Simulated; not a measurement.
# InB3: one candidate structure, part 2 of 2

Where does InB3 go from the start given, Li3N type (P6/mmm, No. 191)?

DFT r2SCAN, scalar-relativistic, plane waves, PAW.

## 4. Full relaxation

Contents of input.yaml:

```yaml
crystal:
  lattice:
    - [4.1740390211, 0.0, 0.0]
    - [-2.0870195105, 3.6148238286, 0.0]
    - [0.0, 0.0, 4.6084648787]
  atoms:
    - { symbol: In, position: [0.0, 0.0, 0.0] }
    - { symbol: B, position: [0.0, 0.0, 0.5] }
    - { symbol: B, position: [0.3333333333, 0.6666666667, 0.0] }
    - { symbol: B, position: [0.6666666667, 0.3333333333, 0.0] }
basis:
  ecutwfc: 500
kpoints:
  mp_grid: { grid: [12, 12, 10] }
hamiltonian:
  xc: r2scan
scf:
  occupations: { method: gaussian, width: 0.1 }
output:
  forces: true
  stress: true
  eigenvalues: true
relax:
  adjacent_minimum: "off"
  f_tol: 0.01
  max_steps: 80
  cell: { stress_tol: 0.05 }
```

Run with:

```
$ dft run input.yaml --threads 1 --pin off --max-ram 2560MiB --backend cpu --events-out ev --progress --plain --runs-dir out
```

The log of the run:

```text
Warning: RAYON_NUM_THREADS=1 ignored (pool sized by the plan → 1); use --threads N
Engine: dft, aarch64-unknown-linux-gnu
Pseudopotentials: kind: paw
Pseudopotential: In, paw, valence charge 13, recommended cutoff 500 eV (meta_gga), In.paw
Pseudopotential: B, paw, valence charge 3, recommended cutoff 500 eV (meta_gga), B.paw
Functional definition: r2SCAN
  parameter k0 = 0.174
  parameter k1 = 0.065
  parameter a1 = 4.9479
  exchange = r2scan_x(k0 = k0, k1 = k1, a1 = a1)
  correlation = r2scan_c
Crystal: 4 atoms, lattice volume = 69.534 Å³
Basis set: ecut = 500 eV, 1823 PW (Γ), exchange–correlation on 128×128×144 points (64 copies of the dense FFT grid, shifted against one another)
Bands: 15, of which v1, the nominal top of the filled ones, is band 11 counted from 1 (10 counted from 0)
Symmetry: 24 space group operations
Space group: P6/mmm (ITA 191), of the structure as read, at distance tolerance 4.1e-5 Å
k-points: 114 of 1440
Non-local potential: In, projectors of the file, l = 0: 2, l = 1: 2, l = 2: 2, l = 3: 2
Non-local potential: B, projectors of the file, l = 0: 2, l = 1: 2, l = 2: 1
PAW form: soft (Blöchl's): semilocal exchange-correlation on the pseudo side does not see the compensation charge
PAW frozen core: In, regenerated for the run's functional (the file was generated under x = pbe(κ = 0.804, μ = 0.2195149727645171), c = pbe(β = 0.06672455060314922))
PAW frozen core: B, regenerated for the run's functional (the file was generated under x = pbe(κ = 0.804, μ = 0.2195149727645171), c = pbe(β = 0.06672455060314922))
PAW one-centre angular grid: In, 590 points (default); XC on 289 of its mesh's 2783 points in the sphere
PAW one-centre angular grid: B, 302 points (default); XC on 160 Gauss nodes
Initial density: superposition of atomic densities (neutral atoms: chi_scale 0, normalization atom), corrected by the library's trained network
Initial wavefunctions: pseudopotential atomic-orbital guess
Functional: x = r2scan, c = r2scan; τ floored in thin density (d = 2e-4 eV/Å³)
SCF iter   1: F=—  HF=-6071.152751 eV  |F-HF|=—  |Δ(HF+E_count)|=         —  Δρ=7.98e-3  dr2=3.76e-2  dr2_τ=4.06e-2  ethr=1.77e-3  ⟨swp⟩=5.8  Hψ=9357  notcnv=0
preconditioner: auto → Kerker (q_TF=auto, 2.252 Å⁻¹)  [metal: Δε(μ)=0.006 eV  Ē_g=11.422 eV  σ=0.100 eV  W_gap=0.04  n_scr=20 (ndim 8)  ℏωp=20.9 eV  f_vac=0.000  D(μ)=1.66/eV (n_scr^D=8)]
SCF iter   2: F=—  HF=-6071.168459 eV  |F-HF|=—  |Δ(HF+E_count)|=   1.57e-2  Δρ=4.08e-3  dr2=8.83e-3  dr2_τ=1.35e-4  ethr=1.71e-4  ⟨swp⟩=2.9  Hψ=4243  notcnv=0  defer=3
SCF iter   3: F=—  HF=-6071.167958 eV  |F-HF|=—  |Δ(HF+E_count)|=   5.02e-4  Δρ=9.44e-4  dr2=6.26e-4  dr2_τ=7.52e-6  ethr=4.01e-5  ⟨swp⟩=2.4  Hψ=2637  notcnv=0  defer=3
SCF iter   4: F=—  HF=-6071.167940 eV  |F-HF|=—  |Δ(HF+E_count)|=   1.73e-5  Δρ=1.95e-4  dr2=3.23e-5  dr2_τ=2.99e-6  ethr=2.84e-6  ⟨swp⟩=2.6  Hψ=2785  notcnv=0  defer=3
SCF iter   5: F=—  HF=-6071.167942 eV  |F-HF|=—  |Δ(HF+E_count)|=   1.18e-6  Δρ=6.73e-5  dr2=7.93e-6  dr2_τ=1.14e-7  ethr=1.47e-7  ⟨swp⟩=2.3  Hψ=2495  notcnv=0  defer=3
SCF iter   6: F=—  HF=-6071.167943 eV  |F-HF|=—  |Δ(HF+E_count)|=   1.08e-6  Δρ=2.98e-5  dr2=1.06e-6  dr2_τ=7.43e-9  ethr=3.60e-8  ⟨swp⟩=2.9  Hψ=2825  notcnv=0  defer=3
SCF iter   7: F=-6071.167943 eV  HF=-6071.167943 eV  |F-HF|=6.57e-9  |Δ(HF+E_count)|=   1.50e-7  Δρ=7.82e-6  dr2=5.07e-8  dr2_τ=9.09e-10  ethr=4.55e-10  ⟨swp⟩=3.4  Hψ=7586  notcnv=0
SCF 1 converged in 7 iterations: F = -6071.167943 eV  dr2 = 5.07e-8
relax step   1: F+E_penalty+E_count = -6071.16794288 eV  Δ(F+E_penalty+E_count) = +0.000e0 eV  max|allowed force component| = 1.989e-16 eV/Å  Δτ_max = 0.0000 Å  P = +0.010 GPa  Ω = 69.534 Å³  (7 SCF iters, dr2 threshold 1.00e-7 eV, accepted)
Crystal: 4 atoms, lattice volume = 69.610 Å³
Initial density: handed on by an earlier stage of this run
Initial wavefunctions: those handed on with the density
iter 1 solved again at ethr=1.01e-5 eV; its pass at ethr=3.10e-3 eV (dr2=2.22e-3 eV) is discarded
SCF iter   1: F=—  HF=-6071.172113 eV  |F-HF|=—  |Δ(HF+E_count)|=         —  Δρ=1.10e-3  dr2=2.25e-3  dr2_τ=6.53e-4  ethr=1.01e-5  ⟨swp⟩=1.7  Hψ=12622  notcnv=0
preconditioner: auto → Kerker (q_TF=auto, 2.252 Å⁻¹)  [metal: Δε(μ)=0.005 eV  Ē_g=11.268 eV  σ=0.100 eV  W_gap=0.03  n_scr=20 (ndim 8)  ℏωp=20.9 eV  f_vac=0.000  D(μ)=1.67/eV (n_scr^D=8)]
SCF iter   2: F=—  HF=-6071.172582 eV  |F-HF|=—  |Δ(HF+E_count)|=   4.69e-4  Δρ=3.91e-4  dr2=1.92e-4  dr2_τ=8.72e-6  ethr=1.01e-5  ⟨swp⟩=2.4  Hψ=2466  notcnv=0
SCF iter   3: F=—  HF=-6071.172555 eV  |F-HF|=—  |Δ(HF+E_count)|=   2.64e-5  Δρ=1.35e-4  dr2=1.11e-5  dr2_τ=1.51e-7  ethr=8.74e-7  ⟨swp⟩=1.8  Hψ=1918  notcnv=0
SCF iter   4: F=-6071.172558 eV  HF=-6071.172557 eV  |F-HF|=1.18e-7  |Δ(HF+E_count)|=   1.99e-6  Δρ=1.64e-5  dr2=2.82e-7  dr2_τ=3.01e-8  ethr=1.82e-9  ⟨swp⟩=4.4  Hψ=9827  notcnv=0
SCF 2 converged in 4 iterations: F = -6071.172558 eV  dr2 = 2.82e-7
relax step   2: F+E_penalty+E_count = -6071.17255759 eV  Δ(F+E_penalty+E_count) = -4.615e-3 eV  max|allowed force component| = 1.342e-16 eV/Å  Δτ_max = 0.0000 Å  P = -0.014 GPa  Ω = 69.610 Å³  energy of the carried Pulay correction = +2.283e-6 eV  (4 SCF iters, dr2 threshold 4.00e-7 eV, accepted)
Crystal: 4 atoms, lattice volume = 69.592 Å³
Basis set: ecut = 500 eV, 1811 PW (Γ), exchange–correlation on 128×128×144 points (64 copies of the dense FFT grid, shifted against one another)
iter 1 solved again at ethr=1.07e-5 eV; its pass at ethr=3.10e-3 eV (dr2=2.35e-3 eV) is discarded
SCF iter   1: F=—  HF=-6071.173776 eV  |F-HF|=—  |Δ(HF+E_count)|=         —  Δρ=1.13e-3  dr2=2.39e-3  dr2_τ=7.17e-4  ethr=1.07e-5  ⟨swp⟩=1.8  Hψ=12716  notcnv=0
preconditioner: auto → Kerker (q_TF=auto, 2.252 Å⁻¹)  [metal: Δε(μ)=0.011 eV  Ē_g=11.270 eV  σ=0.100 eV  W_gap=0.06  n_scr=20 (ndim 8)  ℏωp=20.9 eV  f_vac=0.000  D(μ)=1.69/eV (n_scr^D=8)]
SCF iter   2: F=—  HF=-6071.174300 eV  |F-HF|=—  |Δ(HF+E_count)|=   5.24e-4  Δρ=4.03e-4  dr2=2.11e-4  dr2_τ=9.19e-6  ethr=1.07e-5  ⟨swp⟩=2.5  Hψ=2534  notcnv=0
SCF iter   3: F=—  HF=-6071.174270 eV  |F-HF|=—  |Δ(HF+E_count)|=   3.01e-5  Δρ=1.44e-4  dr2=1.33e-5  dr2_τ=1.76e-7  ethr=9.58e-7  ⟨swp⟩=1.9  Hψ=1941  notcnv=0
SCF iter   4: F=-6071.174272 eV  HF=-6071.174272 eV  |F-HF|=1.56e-7  |Δ(HF+E_count)|=   2.18e-6  Δρ=1.78e-5  dr2=3.06e-7  dr2_τ=3.30e-8  ethr=1.82e-9  ⟨swp⟩=4.5  Hψ=9771  notcnv=0
SCF 3 converged in 4 iterations: F = -6071.174272 eV  dr2 = 3.06e-7
relax step   3: F+E_penalty+E_count = -6071.17427222 eV  Δ(F+E_penalty+E_count) = -1.715e-3 eV  max|allowed force component| = 1.527e-16 eV/Å  Δτ_max = 0.0000 Å  P = +0.068 GPa  Ω = 69.592 Å³  energy of the carried Pulay correction = +1.085e-5 eV  (4 SCF iters, dr2 threshold 4.00e-7 eV, accepted)
Crystal: 4 atoms, lattice volume = 69.689 Å³
iter 1 solved again at ethr=2.10e-8 eV; its pass at ethr=3.10e-3 eV (dr2=4.63e-6 eV) is discarded
SCF iter   1: F=—  HF=-6071.174251 eV  |F-HF|=—  |Δ(HF+E_count)|=         —  Δρ=6.57e-5  dr2=5.18e-6  dr2_τ=1.21e-5  ethr=2.10e-8  ⟨swp⟩=2.0  Hψ=12367  notcnv=0
preconditioner: auto → Kerker (q_TF=auto, 2.251 Å⁻¹)  [metal: Δε(μ)=0.009 eV  Ē_g=11.267 eV  σ=0.100 eV  W_gap=0.05  n_scr=20 (ndim 8)  ℏωp=20.9 eV  f_vac=0.000  D(μ)=1.69/eV (n_scr^D=8)]
SCF iter   2: F=—  HF=-6071.174286 eV  |F-HF|=—  |Δ(HF+E_count)|=   3.53e-5  Δρ=4.93e-5  dr2=2.25e-6  dr2_τ=2.33e-8  ethr=2.10e-8  ⟨swp⟩=2.2  Hψ=2963  notcnv=0
SCF iter   3: F=—  HF=-6071.174286 eV  |F-HF|=—  |Δ(HF+E_count)|=   2.94e-7  Δρ=1.74e-5  dr2=4.25e-7  dr2_τ=5.02e-9  ethr=1.02e-8  ⟨swp⟩=2.1  Hψ=2055  notcnv=0
SCF iter   4: F=—  HF=-6071.174286 eV  |F-HF|=—  |Δ(HF+E_count)|=   3.41e-9  Δρ=6.20e-6  dr2=7.23e-8  dr2_τ=8.35e-10  ethr=1.93e-9  ⟨swp⟩=1.7  Hψ=2098  notcnv=0
SCF iter   5: F=-6071.174286 eV  HF=-6071.174286 eV  |F-HF|=1.70e-9  |Δ(HF+E_count)|=   3.70e-9  Δρ=3.14e-6  dr2=9.92e-9  dr2_τ=1.41e-10  ethr=8.78e-11  ⟨swp⟩=4.4  Hψ=6038  notcnv=0
SCF 4 converged in 5 iterations: F = -6071.174286 eV  dr2 = 9.92e-9
relax step   4: F+E_penalty+E_count = -6071.17428602 eV  Δ(F+E_penalty+E_count) = -1.380e-5 eV  max|allowed force component| = 1.642e-16 eV/Å  Δτ_max = 0.0000 Å  P = -0.012 GPa  Ω = 69.689 Å³  energy of the carried Pulay correction = +5.169e-6 eV  (5 SCF iters, dr2 threshold 1.93e-8 eV, accepted)
Initial wavefunctions: pseudopotential atomic-orbital guess (no wavefunctions were taken with the density)
iter 1 solved again at ethr=1.77e-7 eV; its pass at ethr=3.10e-3 eV (dr2=3.89e-5 eV) is discarded
SCF iter   1: F=—  HF=-6071.174291 eV  |F-HF|=—  |Δ(HF+E_count)|=         —  Δρ=9.88e-6  dr2=1.69e-8  dr2_τ=3.69e-8  ethr=1.77e-7  ⟨swp⟩=3.3  Hψ=14403  notcnv=0
eigensolver tolerance schedule: the retry pair's looser diagonalisation over-reported the residual by 2300.12 of it (diagonalisation noise at 0.15 of the residual, at the tolerance the schedule requests for it); recorded, not acted on — ethr = c·dr2/N_el stays at c = 1.0e-1
SCF iter   2: F=—  HF=-6071.174292 eV  |F-HF|=—  |Δ(HF+E_count)|=   1.48e-6  Δρ=5.28e-6  dr2=5.31e-9  dr2_τ=9.73e-10  ethr=7.69e-11  ⟨swp⟩=2.8  Hψ=3322  notcnv=0
SCF iter   3: F=—  HF=-6071.174292 eV  |F-HF|=—  |Δ(HF+E_count)|=   2.62e-8  Δρ=1.03e-6  dr2=9.77e-10  dr2_τ=5.16e-11  ethr=2.41e-11  ⟨swp⟩=2.0  Hψ=2591  notcnv=0
SCF iter   4: F=—  HF=-6071.174292 eV  |F-HF|=—  |Δ(HF+E_count)|=  3.70e-10  Δρ=4.57e-7  dr2=1.98e-10  dr2_τ=5.48e-12  ethr=4.44e-12  ⟨swp⟩=2.0  Hψ=2420  notcnv=0
SCF iter   5: F=-6071.174292 eV  HF=-6071.174292 eV  |F-HF|=1.27e-11  |Δ(HF+E_count)|=  1.36e-10  Δρ=1.45e-7  dr2=1.05e-11  dr2_τ=8.52e-13  ethr=1.00e-12  ⟨swp⟩=3.2  Hψ=7725  notcnv=0
SCF 5 converged in 5 iterations: F = -6071.174292 eV  dr2 = 1.05e-11
relax step   5: F+E_penalty+E_count = -6071.17429225 eV  Δ(F+E_penalty+E_count) = -6.231e-6 eV  max|allowed force component| = 1.642e-16 eV/Å  Δτ_max = 0.0000 Å  P = -0.011 GPa  Ω = 69.689 Å³  stress off target by 1.38e-2 GPa  SCF on the basis re-selected at this cell (its energy is not comparable with the rows above)  (5 SCF iters)
basis re-selected at this cell: Δ(F+E_penalty+E_count) = -6.231e-6 eV, ΔP = +0.000 GPa vs the last step (what re-selecting the basis moved, of the pressure what is left beyond the Pulay correction that the steps carried, after the strain that the cell walked since its last selection, with what the two solves' SCF thresholds leave and, on support functions, any second-order correction that the steps lacked; it is no measure of the basis error at this ecutwfc). This SCF's stress stands 1.38e-2 GPa from its target on what of the cell is left free (relax.cell.stress_tol is 5.00e-2 GPa) and its largest allowed force component is 1.64e-16 eV/Å (relax.f_tol is 1.00e-2 eV/Å): within both
SCF converged after 5 iterations
Free energy (F): -6071.174292 eV
Harris-Foulkes:  -6071.174292 eV  (|F-HF|=1.27e-11)
Internal energy: -6071.165836 eV  (E = F + TS)
E sigma→0 (E₀):  -6071.170064 eV
Entropy (-TS):   -0.008456 eV (-2.114 meV/atom)
Fermi energy:    5.653890 eV
--- Per-component energies (eV) ---
  E_band       = -86.205135
  E_kinetic    = 355.948015
  E_local      = -1661.688802  (includes V_loc(G=0)·N_el)
  E_nonlocal   = 411.679007
  E_hartree    = 666.071130
  E_xc         = -283.828088
  E_vxc        = -214.642213  (∫ρ·V_xc dr)
  E_paw        = -4425.094884  (= ΣΔE_a)
  E_vpaw       = -322.380359  (= ΣTr[D̂ρ^β])
  E_aug_tail   = 0.000006  (compensation charges beyond the density's cutoff)
  E_vtau       = 12.737040  (kinetic-family band-sum trace: ∫τ·v_τ [+ j·A + Jᵃ·Aᵃ] dr)
  E_ewald      = -1135.162439
  E_core_change = 0.910220  (= ΣΔE_core)
  E_smearing   = -0.008456  (= −TS)
  E_closure    = 0.000000  (closes the sum)
  Σ components = -6071.174292   (vs F -6071.174292, Δ=0.00e0)
--- Forces (eV/Å), atoms counted from 1 ---
  atom   1  In     0.00000000    -0.00000000     0.00000000
  atom   2  B      0.00000000     0.00000000     0.00000000
  atom   3  B     -0.00000000     0.00000000     0.00000000
  atom   4  B      0.00000000    -0.00000000     0.00000000
  max |Σ_I F_I| component: 3.70e-17 eV/Å
--- Stress (GPa, compression-positive) ---
       -0.013792      -0.000000       0.000000
       -0.000000      -0.013792       0.000000
        0.000000       0.000000      -0.006625
  P = ⅓ Tr σ = -0.0114 GPa (-0.114 kbar)
--- Band table (eV; the first three rows and the last of 114) ---
  k-point 0: bands = ["-9.8067", "-9.6909", "-9.6909", "-9.3440", "-9.3440", "-6.2153", "1.0309", "1.6611", "4.4007", "4.5897", "4.5897", "4.8909", "4.8909", "7.5580", "8.8179"]
  k-point 1: bands = ["-9.8047", "-9.6908", "-9.6908", "-9.3452", "-9.3452", "-6.1773", "0.3090", "2.4090", "4.4093", "4.5955", "4.5955", "4.9462", "4.9462", "7.4388", "8.7100"]
  k-point 2: bands = ["-9.7995", "-9.6906", "-9.6906", "-9.3483", "-9.3483", "-6.0708", "-0.5643", "3.3574", "4.4319", "4.6108", "4.6108", "5.1042", "5.1042", "7.1244", "8.4199"]
  k-point 113: bands = ["-9.6276", "-9.6140", "-9.6140", "-9.3902", "-9.3902", "-2.1752", "-2.1752", "-2.0149", "-0.8381", "4.3300", "4.3300", "6.9395", "8.6414", "8.6414", "9.0192"]
--- Relaxed structure (4 steps of the walk, 4 accepted, 1 SCFs on fresh bases) ---
  F+E_penalty+E_count = -6071.17429225 eV   max|allowed force component| = 1.642e-16 eV/Å   (the final SCF, on the basis selected at the relaxed cell)
  cell:  # Å, volume = 69.6892 Å³
    - [4.145761011168541, -2.8672000481261688e-11, 0.0]
    - [-2.07288050555944, 3.5903343537053547, 0.0]
    - [0.0, 0.0, 4.6819448460408575]
  atoms:
    - { symbol: In, position: [3.115071553305571e-35, -4.439888903010612e-35, 0.0] }
    - { symbol: B, position: [-7.074328383800597e-35, -4.439888903091983e-35, 0.5] }
    - { symbol: B, position: [0.3333333333333333, 0.6666666666666667, 0.0] }
    - { symbol: B, position: [0.6666666666666667, 0.3333333333333333, 0.0] }
```

Wall time 99 s (1 thread of Arm Neoverse V1, shared host); peak memory 0.6 GiB.

Step by step:

| step | energy from step 1 (eV/cell) | largest force component (eV/Å) | pressure (GPa) | volume (Å³) |
| --- | --- | --- | --- | --- |
| 1 | 0.0000 | 0.0000 | 0.01 | 69.53 |
| 2 | -0.0046 | 0.0000 | -0.01 | 69.61 |
| 3 | -0.0063 | 0.0000 | 0.07 | 69.59 |
| 4 | -0.0063 | 0.0000 | -0.01 | 69.69 |
| 5 | -0.0063 | 0.0000 | -0.01 | 69.69 |

Step 1 is the start. Step 5 repeats the geometry before it on a plane-wave basis chosen anew for that cell, so its energy need not be comparable with the rows above.

|  | before | after | change |
| --- | --- | --- | --- |
| a (Å) | 4.174 | 4.146 | -0.7 % |
| b (Å) | 4.174 | 4.146 | -0.7 % |
| c (Å) | 4.608 | 4.682 | +1.6 % |
| volume (Å³/atom) | 17.38 | 17.42 | +0.2 % |
| shortest distance (Å) | 2.304 | 2.341 | +1.6 % |
| space group (0.01 Å) | P6/mmm | P6/mmm | same |

The run keeps the 24 symmetry operations of the start, so it could not have lowered the symmetry.

## 5. Results

What follows sums up all 2 parts. Changes of volume or cell count from the first structure of part 1.

Formation energies count from the elements, computed with the same settings in runs not shown here.

| quantity | value |
| --- | --- |
| cell | a = 4.146 Å, b = 4.146 Å, c = 4.682 Å, α = 90.00°, β = 90.00°, γ = 120.00° |
| space group | P6/mmm (No. 191) |
| volume | 17.42 Å³/atom |
| gap on the mesh | none (metal) |
| formation energy from the elements | +2.578 eV/atom |

The space group stayed P6/mmm, and from the first guess the volume went from 11.42 to 17.42 Å³/atom. The formation energy of +2.58 eV/atom is positive, so the elements lie lower than this structure; another structure of the compound can lie lower.
